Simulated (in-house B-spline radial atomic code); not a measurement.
# Ds²⁺: binding energies from hole states, part 2 of 2

Wanted: ΔSCF binding energies of Ds²⁺.

Calculated with an in-house B-spline radial atomic code; Dirac-Coulomb PBE. Wanted: ΔSCF binding energies of Ds²⁺.

## Step 8: The 3p1/2 hole

The run's settings:

```ini
Z = 110
electrons = 107.0
configuration = 1s2 2s2 2p6 3s2 3p-1 3p+4 3d10 4s2 4p6 4d10 4f14 5s2 5p6 5d10 5f14 6s2 6p6 6d6 7s2
hamiltonian = dirac
method = pbe,pbe
spin_polarised = False
nucleus = fermi
rms_radius = 6.0522139476378785
mass_number = 282
atomic_mass = 282.166174
speed_of_light = 137.035999084
```

From the record:

```text
{
  "status": "converged",
  "scf [iteration, energy, orbital gradient]": [
    [1, -44707.9205719, 3.8],
    [2, -44713.0764655, 0.279],
    [3, -44715.504501, 0.154],
    [4, -44715.580077, 0.0512],
    [5, -44715.5861503, 0.0128],
    [6, -44715.5874342, 0.00205],
    [7, -44715.5875228, 0.000823],
    [8, -44715.5875426, 1.17e-05],
    [9, -44715.5875426, 1.31e-06],
    [10, -44715.5875426, 1.5e-07]
  ],
  "energy [hartree]": {"total": -44715.5875426, "kinetic": 62357.3562743, "nuclear": -122222.185469, "coulomb": 15816.9927359, "xc": -667.75108342},
  "breit [hartree]": {"gaunt": 80.93542, "retardation": -8.258882, "frequency_dependence": -2.388839},
  "qed [hartree]": {"self_energy": 78.53143, "uehling": -27.04563, "wichmann_kroll": 1.68822},
  "recoil [hartree]": 0.0439885,
  "total_with_corrections [hartree]": -44592.0818397,
  "orbitals [hartree, bohr; first row names the columns]": [
    ["name", "occ", "eps", "<r>"],
    ["1s1/2", 2.0, -6706.3035, 0.010169],
    ["2s1/2", 2.0, -1356.185, 0.04169],
    ["2p1/2", 2.0, -1321.521, 0.032497],
    ["2p3/2", 4.0, -961.18227, 0.045515],
    ["3s1/2", 2.0, -364.7591, 0.10998],
    ["3p1/2", 1.0, -347.7726, 0.10174],
    ["3p3/2", 4.0, -260.5065, 0.12479],
    ["3d3/2", 4.0, -233.74525, 0.10636],
    ["3d5/2", 6.0, -218.4193, 0.11269],
    ["4s1/2", 2.0, -104.54448, 0.23546],
    ["4p1/2", 2.0, -96.195546, 0.2308],
    ["4p3/2", 4.0, -71.323994, 0.27297],
    ["4d3/2", 4.0, -58.232896, 0.26402],
    ["4d5/2", 6.0, -54.104942, 0.27534],
    ["4f5/2", 6.0, -36.89561, 0.25374],
    ["4f7/2", 8.0, -35.662498, 0.25906],
    ["5s1/2", 2.0, -27.637598, 0.4666],
    ["5p1/2", 2.0, -23.907531, 0.47425],
    ["5p3/2", 4.0, -16.850065, 0.55779],
    ["5d3/2", 4.0, -11.370127, 0.59042],
    ["5d5/2", 6.0, -10.347478, 0.61582],
    ["5f5/2", 6.0, -3.8892832, 0.71855],
    ["5f7/2", 8.0, -3.6744838, 0.73555],
    ["6s1/2", 2.0, -5.8893562, 0.96055],
    ["6p1/2", 2.0, -4.5639869, 1.0261],
    ["6p3/2", 4.0, -3.1208907, 1.2463],
    ["6d3/2", 2.4, -1.5776221, 1.5682],
    ["6d5/2", 3.6, -1.4493524, 1.657],
    ["7s1/2", 2.0, -1.3840475, 2.19]
  ],
  "sum_r [bohr^k]": {"-1": 1111.853, "1": 54.03341, "2": 57.87613},
  "energy_minus_base [hartree]": 345.173815,
  "energy_minus_base_with_corrections [hartree]": 343.351414
}
```

Wall time 1.6 s (1 thread, shared host).

## Step 9: The 3p3/2 hole

The run's settings:

```ini
Z = 110
electrons = 107.0
configuration = 1s2 2s2 2p6 3s2 3p-2 3p+3 3d10 4s2 4p6 4d10 4f14 5s2 5p6 5d10 5f14 6s2 6p6 6d6 7s2
hamiltonian = dirac
method = pbe,pbe
spin_polarised = False
nucleus = fermi
rms_radius = 6.0522139476378785
mass_number = 282
atomic_mass = 282.166174
speed_of_light = 137.035999084
```

From the record:

```text
{
  "status": "converged",
  "scf [iteration, energy, orbital gradient]": [
    [1, -44794.6209891, 3.45],
    [2, -44800.3080623, 0.276],
    [3, -44802.6394038, 0.144],
    [4, -44802.7189587, 0.056],
    [5, -44802.7254232, 0.0132],
    [6, -44802.726771, 0.00203],
    [7, -44802.7268589, 0.000781],
    [8, -44802.726877, 1.27e-05],
    [9, -44802.726877, 2.75e-07]
  ],
  "energy [hartree]": {"total": -44802.726877, "kinetic": 62751.6501237, "nuclear": -122731.841665, "coulomb": 15847.4627053, "xc": -669.998040797},
  "breit [hartree]": {"gaunt": 81.74919, "retardation": -8.26186, "frequency_dependence": -2.219911},
  "qed [hartree]": {"self_energy": 78.67877, "uehling": -27.1824, "wichmann_kroll": 1.698318},
  "recoil [hartree]": 0.04321488,
  "total_with_corrections [hartree]": -44678.2215556,
  "orbitals [hartree, bohr; first row names the columns]": [
    ["name", "occ", "eps", "<r>"],
    ["1s1/2", 2.0, -6703.2838, 0.01017],
    ["2s1/2", 2.0, -1354.6296, 0.041701],
    ["2p1/2", 2.0, -1319.7804, 0.03251],
    ["2p3/2", 4.0, -959.77713, 0.045531],
    ["3s1/2", 2.0, -364.14462, 0.11008],
    ["3p1/2", 2.0, -347.04998, 0.10186],
    ["3p3/2", 3.0, -260.03741, 0.12493],
    ["3d3/2", 4.0, -233.10858, 0.10652],
    ["3d5/2", 6.0, -217.84667, 0.11286],
    ["4s1/2", 2.0, -104.45852, 0.23562],
    ["4p1/2", 2.0, -96.092541, 0.231],
    ["4p3/2", 4.0, -71.261059, 0.27316],
    ["4d3/2", 4.0, -58.163353, 0.26426],
    ["4d5/2", 6.0, -54.043455, 0.27559],
    ["4f5/2", 6.0, -36.881504, 0.25401],
    ["4f7/2", 8.0, -35.655201, 0.2593],
    ["5s1/2", 2.0, -27.62265, 0.46681],
    ["5p1/2", 2.0, -23.888753, 0.47453],
    ["5p3/2", 4.0, -16.839916, 0.55807],
    ["5d3/2", 4.0, -11.360113, 0.59081],
    ["5d5/2", 6.0, -10.339098, 0.61621],
    ["5f5/2", 6.0, -3.890713, 0.7188],
    ["5f7/2", 8.0, -3.676889, 0.73571],
    ["6s1/2", 2.0, -5.8875221, 0.96087],
    ["6p1/2", 2.0, -4.5615211, 1.0265],
    ["6p3/2", 4.0, -3.1198814, 1.2468],
    ["6d3/2", 2.4, -1.5770135, 1.5689],
    ["6d5/2", 3.6, -1.4489096, 1.6577],
    ["7s1/2", 2.0, -1.3838692, 2.1904]
  ],
  "sum_r [bohr^k]": {"-1": 1116.489, "1": 54.03758, "2": 57.91418},
  "energy_minus_base [hartree]": 258.034481,
  "energy_minus_base_with_corrections [hartree]": 257.211698
}
```

Wall time 1.6 s (1 thread, shared host).

## Step 10: What the holes cost

The summary covers parts 1 to 2.

| hole | ΔSCF (eV) | with Breit, QED, recoil (eV) | −ε of the parent (eV) | −ε less ΔSCF (eV) |
| --- | --- | --- | --- | --- |
| 1s | 183294.6 | 182032.5 | 182215.6 | -1079.07 |
| 2s | 36915.8 | 36699.5 | 36703.6 | -212.26 |
| 2p1/2 | 36036.9 | 35815.0 | 35746.0 | -290.89 |
| 2p3/2 | 26151.8 | 26049.3 | 25961.7 | -190.10 |
| 3s | 9855.65 | 9807.69 | 9792.46 | -63.18 |
| 3p1/2 | 9392.66 | 9343.07 | 9322.36 | -70.30 |
| 3p3/2 | 7021.48 | 6999.09 | 6967.35 | -54.12 |

With PBE the orbital energies fall short of the binding energies, by 1079.1 eV for 1s: an electron's repulsion with itself pushes the levels up, so −ε is no binding energy here. The difference of the 1s and 2p3/2 holes gives a Kα1 line at 155983.1 eV for this charge state (with Breit, QED and recoil). The spin-orbit splitting of the 2p hole is 9765.71 eV with those corrections. Values are for the free ion, measured from the vacuum level.
